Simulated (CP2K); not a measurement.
**CH4FOSi (SMILES [CH2][SiH](O)F): PM3**

What is the energy change on altering one bond length of CH4FOSi at PM3? 

Program for the calculation: CP2K 2026.2.

### 1 Starting point

CH4FOSi has 8 atoms, charge 0, and is taken as a doublet. As SMILES, `[CH2][SiH](O)F`. The coordinates come from a PBE0-D4/def2-TZVP relaxation. This is one conformer, not always the lowest.

Bond lengths: C1–Si2 1.832 Å, Si2–O3 1.633 Å, Si2–F4 1.599 Å, C1–H5 1.086 Å, C1–H6 1.086 Å, Si2–H7 1.476 Å, O3–H8 0.958 Å. Angles: C1–Si2–O3 112.6°, C1–Si2–F4 106.6°, O3–Si2–F4 110.7°, C1–Si2–H7 114.2°, O3–Si2–H7 105.1°, F4–Si2–H7 107.6°, Si2–C1–H5 122.7°, Si2–C1–H6 122.3°, Si2–O3–H8 118.2°, H5–C1–H6 114.9°.

### 2 The energy at PM3

run.inp reads:

```
&GLOBAL
  PROJECT_NAME run
  RUN_TYPE ENERGY
  PRINT_LEVEL MEDIUM
&END GLOBAL

&FORCE_EVAL
  METHOD Quickstep
  &DFT
    CHARGE 0
    MULTIPLICITY 2
    UKS T
    ! Quickstep
    &QS
      METHOD PM3
      EPS_DEFAULT 1.0E-10
      &SE
        &COULOMB
          CUTOFF [angstrom] 50
          RC_RANGE [angstrom] 0
        &END COULOMB
        &EXCHANGE
          CUTOFF [angstrom] 50
          RC_RANGE [angstrom] 0
        &END EXCHANGE
      &END SE
    &END QS
    &POISSON
      PERIODIC NONE
      POISSON_SOLVER ANALYTIC
    &END POISSON
    &SCF
      SCF_GUESS ATOMIC
      EPS_SCF 1.0E-06
      MAX_SCF 30
      &OT ON
        MINIMIZER DIIS
        PRECONDITIONER FULL_ALL
      &END OT
      &OUTER_SCF
        EPS_SCF 1.0E-06
        MAX_SCF 8
      &END OUTER_SCF
    &END SCF
    &PRINT
      &MOMENTS
        PERIODIC F
        REFERENCE COM
        MAX_MOMENT 1
      &END MOMENTS
      &MO_CUBES
        NLUMO 3
        NHOMO -1
        WRITE_CUBE F
      &END MO_CUBES
      &HIRSHFELD OFF
      &END HIRSHFELD
    &END PRINT
  &END DFT
  ! atoms, cell and kinds
  &SUBSYS
    ! box in angstrom
    &CELL
      ABC [angstrom] 19.3 18.9 18.8
      PERIODIC NONE
    &END CELL
    &COORD
      UNIT bohr
      C     -2.1503194     0.9456190     0.4019447
      Si     0.6959861    -0.5202416    -0.9131157
      O      2.5609568    -1.6535104     1.2693290
      F      2.1060998     1.6159048    -2.5176821
      H     -2.8275972     2.7864012    -0.1986102
      H     -3.3404689    -0.0064251     1.7759646
      H      0.1933190    -2.6650808    -2.6252075
      H      2.9364454    -0.6109485     2.7019304
    &END COORD
    &TOPOLOGY
      &CENTER_COORDINATES
      &END CENTER_COORDINATES
    &END TOPOLOGY
  &END SUBSYS
&END FORCE_EVAL
```

Launch:

```
$ OMP_NUM_THREADS=1 cp2k.psmp -i run.inp -o run.out
```

The log of the run:

```text
CP2K| version string:                                       CP2K version 2026.2
[...]
 GLOBAL| Method name                                                        CP2K
[...]
 GLOBAL| Run type                                                         ENERGY
[...]
                             - Atoms:                                          8
[...]
                             - Spherical basis functions:                     20
[...]
 Number of electrons:                                                         13
[...]
     1 OT DIIS     0.15E+00    0.0     0.19971684       -32.5138133692 -3.25E+01
[...]
    12 OT DIIS     0.15E+00    0.0     0.00000094       -36.3385911025 -1.16E-10
  *** SCF run converged in    12 steps ***
  Core-core repulsion energy [eV]:                           1342.67091678645647
  Core Hamiltonian energy [eV]:                             -1646.38509347683816
  Two-electron integral energy [eV]:                        -1370.21834921052186
  Electronic energy [eV]:                                   -2331.49426808209910
  Total energy [eV]:                                         -988.82335129564274
  Atomic reference energy [eV]:                               982.72081243668379
  Heat of formation [kcal/mol]:                              -140.72790040289044
[...]
 SE_DIPOLE| Moment [Debye]          1.10798363      -0.31048120      -0.96923368
 SE_DIPOLE| Derivative [a.u.]       0.00000000       0.00000000       0.00000000
 *** WARNING in qs_scf_post_se.F:140 :: Printing of MO cube files not ***
 *** implemented for Semi-Empirical method.                           ***
 ENERGY| Total FORCE_EVAL ( QS ) energy [hartree]            -36.338591102465969
[...]
```

Wall time 0.68 s (1 thread of Arm Neoverse V2, shared host).

### 3 The distorted shape

job.inp reads:

```
&GLOBAL
    PROJECT job
    RUN_TYPE ENERGY
    PRINT_LEVEL MEDIUM
&END GLOBAL

&FORCE_EVAL
    METHOD QUICKSTEP
    &DFT
        CHARGE 0
        MULTIPLICITY 2
        UKS T
        &QS
            METHOD PM3
            EPS_DEFAULT 1.0E-10
            &SE
                &COULOMB
                    CUTOFF [angstrom] 50
                    RC_RANGE [angstrom] 0
                &END COULOMB
                &EXCHANGE
                    CUTOFF [angstrom] 50
                    RC_RANGE [angstrom] 0
                &END EXCHANGE
            &END SE
        &END QS
        &POISSON
            PERIODIC NONE
            POISSON_SOLVER ANALYTIC
        &END POISSON
        &SCF
            SCF_GUESS ATOMIC
            EPS_SCF 1.0E-06
            MAX_SCF 30
            &OT ON
                MINIMIZER DIIS
                PRECONDITIONER FULL_ALL
            &END OT
            &OUTER_SCF
                EPS_SCF 1.0E-06
                MAX_SCF 8
            &END OUTER_SCF
        &END SCF
        &PRINT
            &MOMENTS
                PERIODIC F
                REFERENCE COM
                MAX_MOMENT 1
            &END MOMENTS
            &MO_CUBES
                NLUMO 3
                NHOMO -1
                WRITE_CUBE F
            &END MO_CUBES
            &HIRSHFELD OFF
            &END HIRSHFELD
        &END PRINT
    &END DFT
    &SUBSYS
        &CELL
            ABC [angstrom] 19.5 19 18.8
            PERIODIC NONE
        &END CELL
        &COORD
            UNIT bohr
            C     -2.5772671     1.1654999     0.5992057
            Si     0.6959861    -0.5202416    -0.9131157
            O      2.5609568    -1.6535104     1.2693290
            F      2.1060998     1.6159048    -2.5176821
            H     -3.2545449     3.0062821    -0.0013493
            H     -3.7674166     0.2134559     1.9732256
            H      0.1933190    -2.6650808    -2.6252075
            H      2.9364454    -0.6109485     2.7019304
        &END COORD
        &TOPOLOGY
            &CENTER_COORDINATES
            &END CENTER_COORDINATES
        &END TOPOLOGY
    &END SUBSYS
&END FORCE_EVAL
```

Launch:

```
$ OMP_NUM_THREADS=1 cp2k.psmp job.inp > job.out
```

The log of the run:

```text
CP2K| version string:                                       CP2K version 2026.2
[...]
 GLOBAL| Method name                                                        CP2K
[...]
 GLOBAL| Run type                                                         ENERGY
[...]
                             - Atoms:                                          8
[...]
                             - Spherical basis functions:                     20
[...]
 Number of electrons:                                                         13
[...]
     1 OT DIIS     0.15E+00    0.0     0.19871497       -32.5561186535 -3.26E+01
[...]
    13 OT DIIS     0.15E+00    0.0     0.00000052       -36.3216925953 -4.10E-10
  *** SCF run converged in    13 steps ***
  Core-core repulsion energy [eV]:                           1307.85068266689359
  Core Hamiltonian energy [eV]:                             -1643.98613726196572
  Two-electron integral energy [eV]:                        -1304.45612987150753
  Electronic energy [eV]:                                   -2296.21420219771926
  Total energy [eV]:                                         -988.36351953082578
  Atomic reference energy [eV]:                               982.72081243668379
  Heat of formation [kcal/mol]:                              -130.12392715555180
[...]
 SE_DIPOLE| Moment [Debye]          0.74503457      -0.23308706      -0.87886738
 SE_DIPOLE| Derivative [a.u.]       0.00000000       0.00000000       0.00000000
 *** WARNING in qs_scf_post_se.F:140 :: Printing of MO cube files not ***
 *** implemented for Semi-Empirical method.                           ***
 ENERGY| Total FORCE_EVAL ( QS ) energy [hartree]            -36.321692595310253
[...]
```

Wall time 0.7 s (1 thread of Arm Neoverse V2, shared host).

### 4 Outcome

Level: PM3.

```
                                                          quantity            value
                                         first shape: total energy     -36.33859 Eh
                                        first shape: dipole moment           1.50 D
                                    first shape: heat of formation  -140.7 kcal/mol
                                     distorted shape: total energy     -36.32169 Eh
                                    distorted shape: dipole moment           1.18 D
                                distorted shape: heat of formation  -130.1 kcal/mol
energy change with the C1–Si2 bond stretched from 1.832 to 2.106 Å         0.460 eV
```

In words: With the C1–Si2 bond stretched from 1.832 to 2.106 Å the energy rises by 0.46 eV (10.6 kcal/mol). The first shape isn't relaxed at this level, so the change isn't measured from a minimum.
